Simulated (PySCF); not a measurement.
# [Eu(C6H6)2]3+: forces at shaken geometries

How stiff is [Eu(C6H6)2]3+? Its atoms are displaced at random by several amounts. It is a constructed species; whether it can be made isn't addressed.

The runs use PySCF 2.14.0; PBE, Eu lcecp-1-SVP with ECP52, C def2-SVP, H def2-SVP; scalar-relativistic core potentials, no spin–orbit coupling.

3 further runs of the same task are left out: 2 for a known fault of the program, 1 that didn't finish. Runs told in other sessions of the task aren't counted.

## 1. The system as given

25 atoms, charge 3, spin multiplicity 1.

Bond lengths: Eu1–C2 2.844 Å, Eu1–C3 2.837 Å, Eu1–C4 2.817 Å, Eu1–C5 2.811 Å, Eu1–C6 2.815 Å, Eu1–C7 2.833 Å, Eu1–C14 2.843 Å, Eu1–C15 2.824 Å, Eu1–C16 2.809 Å, Eu1–C17 2.809 Å, Eu1–C18 2.827 Å, Eu1–C19 2.844 Å, C2–C3 1.421 Å, C2–C7 1.421 Å, C2–H8 1.106 Å, C3–C4 1.422 Å, C3–H9 1.106 Å, C4–C5 1.421 Å and more. Angles: C2–Eu1–C3 29.0°, C2–Eu1–C4 51.6°, C2–Eu1–C5 60.4°, C2–Eu1–C6 51.6°, C2–Eu1–C7 29.0°, C2–Eu1–C14 155.7°, C2–Eu1–C15 145.0°, C2–Eu1–C16 139.1°, C2–Eu1–C17 141.8°, C2–Eu1–C18 151.6°, C2–Eu1–C19 160.4°, C3–Eu1–C4 29.1°, C3–Eu1–C5 51.7°, C3–Eu1–C6 60.4°, C3–Eu1–C7 51.5°, C3–Eu1–C14 171.5°, C3–Eu1–C15 157.6°, C3–Eu1–C16 131.8° and more.

Coordinates:

```xyz
25
charge 3, multiplicity 1
Eu    0.66152    0.24038    0.00024
C     1.15910    0.28061    2.80051
C     0.19922    1.30681    2.58795
C    -1.08832    0.98246    2.07976
C    -1.41835   -0.36931    1.79010
C    -0.45672   -1.39608    1.99870
C     0.83031   -1.07062    2.50622
H     2.14422    0.52700    3.23887
H     0.43910    2.35201    2.85860
H    -1.84928    1.77546    1.96359
H    -2.43948   -0.62836    1.46005
H    -0.72707   -2.45282    1.82254
H     1.56161   -1.87393    2.71363
C     1.17628   -0.42960   -2.71423
C     0.25932   -1.41394   -2.25319
C    -1.04304   -1.03174   -1.83438
C    -1.42955    0.33719   -1.87315
C    -0.51309    1.31999   -2.33365
C     0.79007    0.93692   -2.75429
H     2.17349   -0.73325   -3.08379
H     0.54470   -2.48198   -2.26795
H    -1.77339   -1.80462   -1.53650
H    -2.45991    0.62970   -1.60390
H    -0.82772    2.37729   -2.40979
H     1.48640    1.69643   -3.15594
```

Formal oxidation states: Eu +3. Each metal's 6 4f electrons lie in its core potential, so multiplicities, spins and levels count the valence alone. An earlier session relaxed this geometry at PBE, Eu lcecp-1-SVP with ECP52, C def2-SVP, H def2-SVP (singlet, point group C1).

Its energy there is -497.841247 Eh.

## 2. Atoms moved at random, σ = 0.03 Å

File run.py (the lines that set the calculation):

```python
mol = gto.M(atom='''
Eu     0.65870     0.25089     0.02875
C      1.18204     0.31978     2.79184
C      0.17086     1.36471     2.61500
C     -1.10063     0.99548     2.08049
C     -1.38829    -0.35518     1.82324
C     -0.48003    -1.42222     2.04815
C      0.77887    -1.09656     2.51472
H      2.17706     0.55487     3.21505
H      0.44467     2.34758     2.88995
H     -1.82740     1.72762     1.99755
H     -2.43475    -0.57077     1.45993
H     -0.74173    -2.43516     1.77242
H      1.55106    -1.89279     2.70513
C      1.17493    -0.48526    -2.70336
C      0.27952    -1.43117    -2.21765
C     -1.09399    -1.03338    -1.87576
C     -1.41239     0.32559    -1.87532
C     -0.53411     1.26943    -2.38544
C      0.83623     0.94121    -2.78894
H      2.10375    -0.72531    -3.14098
H      0.56741    -2.48826    -2.25995
H     -1.78650    -1.78727    -1.57699
H     -2.43019     0.64326    -1.56673
H     -0.81933     2.36322    -2.40670
H      1.52368     1.69571    -3.14439''',
    basis={'Eu': 'lcecp-1-SVP', 'C': 'def2-SVP', 'H': 'def2-SVP'},
    ecp={'Eu': 'lcecp-1-SVP'},
    charge=3, spin=0)
mf = dft.RKS(mol, xc='PBE')
mf.grids.atom_grid = (50, 194)  # f atoms: unpruned, at least (60, 302)
mf = mf.density_fit()  # fitting sets: Eu AutoAux, C def2-universal-JKFIT, H def2-universal-JKFIT
mf.conv_tol = 1e-08; mf.max_cycle = 55
mf.kernel(dm0)  # dm0: the density of the relaxed state
```

Launch:

```
> OMP_NUM_THREADS=8 python run.py
```

Output:

```text
init E= -497.825370628893
  HOMO = -0.71687610907712  LUMO = -0.602283561154253  gap/eV = 3.11822
cycle= 1 E= -497.804412544857  delta_E= 0.021  |g|= 0.142  |ddm|= 0.929
  HOMO = -0.715438866987088  LUMO = -0.602114742296253  gap/eV = 3.08371
cycle= 2 E= -497.782605644724  delta_E= 0.0218  |g|= 0.307  |ddm|= 0.604
  HOMO = -0.718754828378064  LUMO = -0.605246081408238  gap/eV = 3.08873
cycle= 3 E= -497.809828624127  delta_E= -0.0272  |g|= 0.0455  |ddm|= 0.418
  HOMO = -0.719963073618642  LUMO = -0.605985565078584  gap/eV = 3.10149
cycle= 4 E= -497.810325451404  delta_E= -0.000497  |g|= 0.0215  |ddm|= 0.0925
  HOMO = -0.719884882786299  LUMO = -0.605790907272297  gap/eV = 3.10466
cycle= 5 E= -497.810450902747  delta_E= -0.000125  |g|= 0.00423  |ddm|= 0.0292
  HOMO = -0.71975473722564  LUMO = -0.605696329758633  gap/eV = 3.10369
cycle= 6 E= -497.810455173872  delta_E= -4.27e-06  |g|= 0.00173  |ddm|= 0.0073
  HOMO = -0.719719709358564  LUMO = -0.60567116406288  gap/eV = 3.10342
cycle= 7 E= -497.810456073764  delta_E= -9e-07  |g|= 0.000481  |ddm|= 0.00305
  HOMO = -0.719754899953251  LUMO = -0.605692177099853  gap/eV = 3.10380
cycle= 8 E= -497.810456132206  delta_E= -5.84e-08  |g|= 0.000158  |ddm|= 0.000848
  HOMO = -0.719753594368787  LUMO = -0.60569585139715  gap/eV = 3.10367
cycle= 9 E= -497.81045613817  delta_E= -5.96e-09  |g|= 6.91e-05  |ddm|= 0.00028
  HOMO = -0.71974835320665  LUMO = -0.605689428810189  gap/eV = 3.10370
Extra cycle  E= -497.810456129416  delta_E= 8.75e-09  |g|= 0.000181  |ddm|= 0.000365
converged SCF energy = -497.810456129416
```

Wall time 16 s (8 threads of Arm Neoverse V1, shared host).

Read off: E = -497.810456 Eh (+0.838 eV from the relaxed state), HOMO -19.59 eV, LUMO -16.48 eV, Mulliken charge on Eu1 +1.19 e, largest force component 3.241 eV/Å. 

```tsv
atom	Fx	Fy	Fz (eV/Å)
Eu1	-0.086	-0.049	-0.324
C2	-2.199	-0.973	-0.449
C3	1.070	-3.241	-0.435
C4	2.569	-1.300	0.976
C5	-1.830	-0.369	-0.682
C6	-0.511	1.030	-0.681
C7	2.854	1.644	1.015
H8	-0.017	-0.072	-0.041
H9	0.185	1.849	0.400
H10	-2.087	1.916	-0.415
H11	0.680	-0.060	0.247
H12	-0.293	-0.804	0.141
H13	-0.428	0.382	-0.058
C14	-0.832	3.104	-0.161
C15	-2.050	-0.015	0.026
C16	3.024	-0.353	-0.007
C17	-1.534	-0.173	0.189
C18	2.633	2.276	-0.330
C19	-2.565	-2.317	1.278
H20	1.850	-0.906	-0.437
H21	-0.056	-0.350	0.129
H22	-0.987	-0.933	0.344
H23	0.100	-0.023	-0.165
H24	-0.009	-0.757	-0.130
H25	0.518	0.495	-0.432
```

## 3. Atoms moved at random, σ = 0.03 Å

File run.py (the lines that set the calculation):

```python
mol = gto.M(atom='''
Eu     0.62439     0.23817     0.06701
C      1.15596     0.26597     2.79241
C      0.22812     1.37124     2.58805
C     -1.08785     0.95890     2.13045
C     -1.42246    -0.37579     1.81791
C     -0.49221    -1.35941     1.97858
C      0.83532    -1.07763     2.54003
H      2.09942     0.50801     3.19271
H      0.45649     2.35023     2.87462
H     -1.83558     1.79043     1.99626
H     -2.38369    -0.61049     1.43094
H     -0.70010    -2.45308     1.82940
H      1.55334    -1.87709     2.69777
C      1.16803    -0.41837    -2.70524
C      0.22031    -1.40451    -2.24175
C     -1.04535    -1.01801    -1.86914
C     -1.42361     0.33166    -1.86122
C     -0.53370     1.30019    -2.35701
C      0.85701     0.96294    -2.79688
H      2.20236    -0.75720    -3.07260
H      0.51838    -2.50827    -2.28237
H     -1.82355    -1.82785    -1.57923
H     -2.41815     0.57084    -1.61686
H     -0.81894     2.44067    -2.42740
H      1.46551     1.67446    -3.12644''',
    basis={'Eu': 'lcecp-1-SVP', 'C': 'def2-SVP', 'H': 'def2-SVP'},
    ecp={'Eu': 'lcecp-1-SVP'},
    charge=3, spin=0)
mf = dft.RKS(mol, xc='PBE')
mf.grids.atom_grid = (50, 194)  # f atoms: unpruned, at least (60, 302)
mf = mf.density_fit()  # fitting sets: Eu AutoAux, C def2-universal-JKFIT, H def2-universal-JKFIT
mf.conv_tol = 1e-08; mf.max_cycle = 55
mf.kernel(dm0)  # dm0: the density of the relaxed state
```

Launch:

```
> OMP_NUM_THREADS=8 python run.py
```

Output:

```text
init E= -497.812872246477
  HOMO = -0.725043262197207  LUMO = -0.60547404881309  gap/eV = 3.25364
cycle= 1 E= -497.788451943458  delta_E= 0.0244  |g|= 0.166  |ddm|= 0.973
  HOMO = -0.706334166182247  LUMO = -0.606427944706193  gap/eV = 2.71859
cycle= 2 E= -497.766795373936  delta_E= 0.0217  |g|= 0.327  |ddm|= 0.671
  HOMO = -0.719374997152728  LUMO = -0.605741702923117  gap/eV = 3.09212
cycle= 3 E= -497.796505834679  delta_E= -0.0297  |g|= 0.0456  |ddm|= 0.412
  HOMO = -0.720329612465855  LUMO = -0.605939139467509  gap/eV = 3.11272
cycle= 4 E= -497.796830062848  delta_E= -0.000324  |g|= 0.0294  |ddm|= 0.0935
  HOMO = -0.720286533727765  LUMO = -0.605887855858296  gap/eV = 3.11295
cycle= 5 E= -497.797091413448  delta_E= -0.000261  |g|= 0.00315  |ddm|= 0.0444
  HOMO = -0.720279627539103  LUMO = -0.605835531648273  gap/eV = 3.11418
cycle= 6 E= -497.797093810419  delta_E= -2.4e-06  |g|= 0.00145  |ddm|= 0.00602
  HOMO = -0.720298063677154  LUMO = -0.605868833692337  gap/eV = 3.11378
cycle= 7 E= -497.797094363241  delta_E= -5.53e-07  |g|= 0.000326  |ddm|= 0.00207
  HOMO = -0.720296508714734  LUMO = -0.605860642300947  gap/eV = 3.11396
cycle= 8 E= -497.797094383475  delta_E= -2.02e-08  |g|= 0.000212  |ddm|= 0.000688
  HOMO = -0.720297523738401  LUMO = -0.605861060858036  gap/eV = 3.11397
cycle= 9 E= -497.797094396934  delta_E= -1.35e-08  |g|= 2.98e-05  |ddm|= 0.0003
  HOMO = -0.720296828669818  LUMO = -0.605862429923319  gap/eV = 3.11392
cycle= 10 E= -497.797094397115  delta_E= -1.8e-10  |g|= 1.7e-05  |ddm|= 7.16e-05
  HOMO = -0.720297643886672  LUMO = -0.605861337188997  gap/eV = 3.11397
Extra cycle  E= -497.797094396595  delta_E= 5.2e-10  |g|= 4.44e-05  |ddm|= 8.53e-05
converged SCF energy = -497.797094396595
```

It took 17 s on 8 threads of Arm Neoverse V1, shared host.

Result: E = -497.797094 Eh (+1.201 eV from the relaxed state), HOMO -19.60 eV, LUMO -16.49 eV, Mulliken charge on Eu1 +1.19 e, largest force component 5.999 eV/Å. 

```tsv
atom	Fx	Fy	Fz (eV/Å)
Eu1	0.171	0.070	-0.890
C2	-1.371	1.074	-0.250
C3	-1.479	-4.879	-0.660
C4	0.481	2.511	0.123
C5	0.060	1.495	0.012
C6	2.893	-2.762	1.283
C7	-2.049	0.639	-1.137
H8	1.904	0.377	0.797
H9	0.529	2.241	0.474
H10	0.182	-0.632	0.118
H11	-1.531	-0.276	-0.349
H12	-0.232	0.603	-0.163
H13	0.391	-0.487	0.233
C14	1.547	-0.369	-0.528
C15	2.242	-0.995	-0.815
C16	-2.208	-1.862	1.163
C17	1.431	0.246	-0.788
C18	1.864	2.501	-0.560
C19	-5.999	-4.261	3.011
H20	-1.106	0.218	0.439
H21	-0.295	1.111	0.070
H22	1.011	1.082	-0.377
H23	-1.868	0.709	0.504
H24	0.185	-1.919	0.119
H25	3.248	3.566	-1.828
```

## 4. Atoms moved at random, σ = 0.06 Å

File run.py (the lines that set the calculation):

```python
mol = gto.M(atom='''
Eu     0.68899     0.29508    -0.09202
C      1.19330     0.20506     2.85835
C      0.20468     1.31097     2.58903
C     -1.08846     0.93836     1.99173
C     -1.36452    -0.38947     1.82646
C     -0.44106    -1.39663     2.02607
C      0.82347    -1.06531     2.55163
H      2.21668     0.40716     3.30449
H      0.43659     2.30605     2.92198
H     -1.79691     1.65724     1.97055
H     -2.47445    -0.60917     1.56090
H     -0.83372    -2.42563     1.74817
H      1.47886    -1.79530     2.70302
C      1.22390    -0.38520    -2.73003
C      0.23494    -1.37529    -2.05924
C     -1.14785    -1.09798    -1.73080
C     -1.47920     0.28074    -1.96916
C     -0.47880     1.40127    -2.30884
C      0.63729     0.85257    -2.72238
H      2.24297    -0.69111    -3.21468
H      0.54261    -2.44805    -2.35873
H     -1.68812    -1.66868    -1.54330
H     -2.35031     0.63140    -1.70481
H     -0.81487     2.32393    -2.43035
H      1.43341     1.81398    -3.18803''',
    basis={'Eu': 'lcecp-1-SVP', 'C': 'def2-SVP', 'H': 'def2-SVP'},
    ecp={'Eu': 'lcecp-1-SVP'},
    charge=3, spin=0)
mf = dft.RKS(mol, xc='PBE')
mf.grids.atom_grid = (50, 194)  # f atoms: unpruned, at least (60, 302)
mf = mf.density_fit()  # fitting sets: Eu AutoAux, C def2-universal-JKFIT, H def2-universal-JKFIT
mf.conv_tol = 1e-08; mf.max_cycle = 55
mf.kernel(dm0)  # dm0: the density of the relaxed state
```

Launch:

```
> OMP_NUM_THREADS=8 python run.py
```

Output:

```text
init E= -497.600135431709
  HOMO = -0.717330741228695  LUMO = -0.637803724939319  gap/eV = 2.16404
cycle= 1 E= -497.499422216995  delta_E= 0.101  |g|= 0.491  |ddm|= 2.28
  HOMO = -0.631114303876519  LUMO = -0.589944872340009  gap/eV = 1.12028
cycle= 2 E= -497.050605939289  delta_E= 0.449  |g|= 1.29  |ddm|= 2.58
  HOMO = -0.700448095044479  LUMO = -0.612687156543505  gap/eV = 2.38810
cycle= 3 E= -497.568053992931  delta_E= -0.517  |g|= 0.188  |ddm|= 1.94
  HOMO = -0.711741363931078  LUMO = -0.61850639629691  gap/eV = 2.53705
cycle= 4 E= -497.573756263601  delta_E= -0.0057  |g|= 0.121  |ddm|= 0.373
  HOMO = -0.711928930302985  LUMO = -0.61716115528424  gap/eV = 2.57876
cycle= 5 E= -497.577744642597  delta_E= -0.00399  |g|= 0.0317  |ddm|= 0.182
  HOMO = -0.711607374046332  LUMO = -0.617377020651318  gap/eV = 2.56414
cycle= 6 E= -497.577986909802  delta_E= -0.000242  |g|= 0.0161  |ddm|= 0.0611
  HOMO = -0.711546731875885  LUMO = -0.617281889026696  gap/eV = 2.56508
cycle= 7 E= -497.578062572167  delta_E= -7.57e-05  |g|= 0.00328  |ddm|= 0.0225
  HOMO = -0.711595174156425  LUMO = -0.617273046126599  gap/eV = 2.56664
cycle= 8 E= -497.578065331684  delta_E= -2.76e-06  |g|= 0.00106  |ddm|= 0.00533
  HOMO = -0.711603648710394  LUMO = -0.617284897568496  gap/eV = 2.56654
cycle= 9 E= -497.578065642713  delta_E= -3.11e-07  |g|= 0.000385  |ddm|= 0.00189
  HOMO = -0.711591692635326  LUMO = -0.617281121849457  gap/eV = 2.56632
cycle= 10 E= -497.578065684212  delta_E= -4.15e-08  |g|= 0.000101  |ddm|= 0.000603
  HOMO = -0.711592633542276  LUMO = -0.617280628195768  gap/eV = 2.56636
cycle= 11 E= -497.578065687015  delta_E= -2.8e-09  |g|= 2.52e-05  |ddm|= 0.000161
  HOMO = -0.711594925963634  LUMO = -0.617282293957075  gap/eV = 2.56638
Extra cycle  E= -497.578065686631  delta_E= 3.85e-10  |g|= 4.42e-05  |ddm|= 0.00011
converged SCF energy = -497.578065686631
```

It took 18 s on 8 threads of Arm Neoverse V1, shared host.

Result: E = -497.578066 Eh (+7.162 eV from the relaxed state), HOMO -19.36 eV, LUMO -16.80 eV, Mulliken charge on Eu1 +1.22 e, largest force component 19.648 eV/Å. 

```tsv
atom	Fx	Fy	Fz (eV/Å)
Eu1	-0.051	-0.013	1.516
C2	-0.534	4.408	-0.010
C3	0.311	-3.267	-0.482
C4	5.297	0.054	2.303
C5	-3.655	-0.781	-1.374
C6	-0.499	-1.577	-0.754
C7	-2.873	0.727	-1.426
H8	-0.920	0.045	-0.234
H9	0.147	1.131	0.118
H10	-2.977	2.932	-0.480
H11	1.581	-0.109	0.182
H12	0.953	0.524	0.664
H13	3.353	-3.910	0.898
C14	-2.390	-3.660	1.776
C15	1.907	-1.594	-3.541
C16	18.670	19.648	-7.277
C17	5.724	0.084	0.129
C18	-4.949	-8.167	2.217
C19	8.856	5.558	-4.109
H20	-1.574	0.417	0.857
H21	-0.367	0.823	1.365
H22	-16.492	-17.507	5.912
H23	-6.022	1.853	1.277
H24	-1.560	5.082	-0.503
H25	-1.936	-2.702	0.976
```

## 5. The displacements side by side

| σ (Å) | energy rise (eV) | harmonic estimate −½ F·u (eV) | largest force component (eV/Å) |
| --- | --- | --- | --- |
| 0.03 | 0.838 | 0.837 | 3.24 |
| 0.03 | 1.201 | 1.230 | 6.00 |
| 0.06 | 7.162 | 8.001 | 19.65 |

Every displacement raises the energy. For a harmonic well the rise equals −½ F·u; the two differ by at most 12 % here (a move with σ = 0.06 Å), from anharmonicity, the grid and the small forces left at the relaxed point. These are double-zeta-type bases without diffuse functions. Spin–orbit coupling is left out. The core potential fixes the 4f count, so no charge can pass from the ligands into that shell.
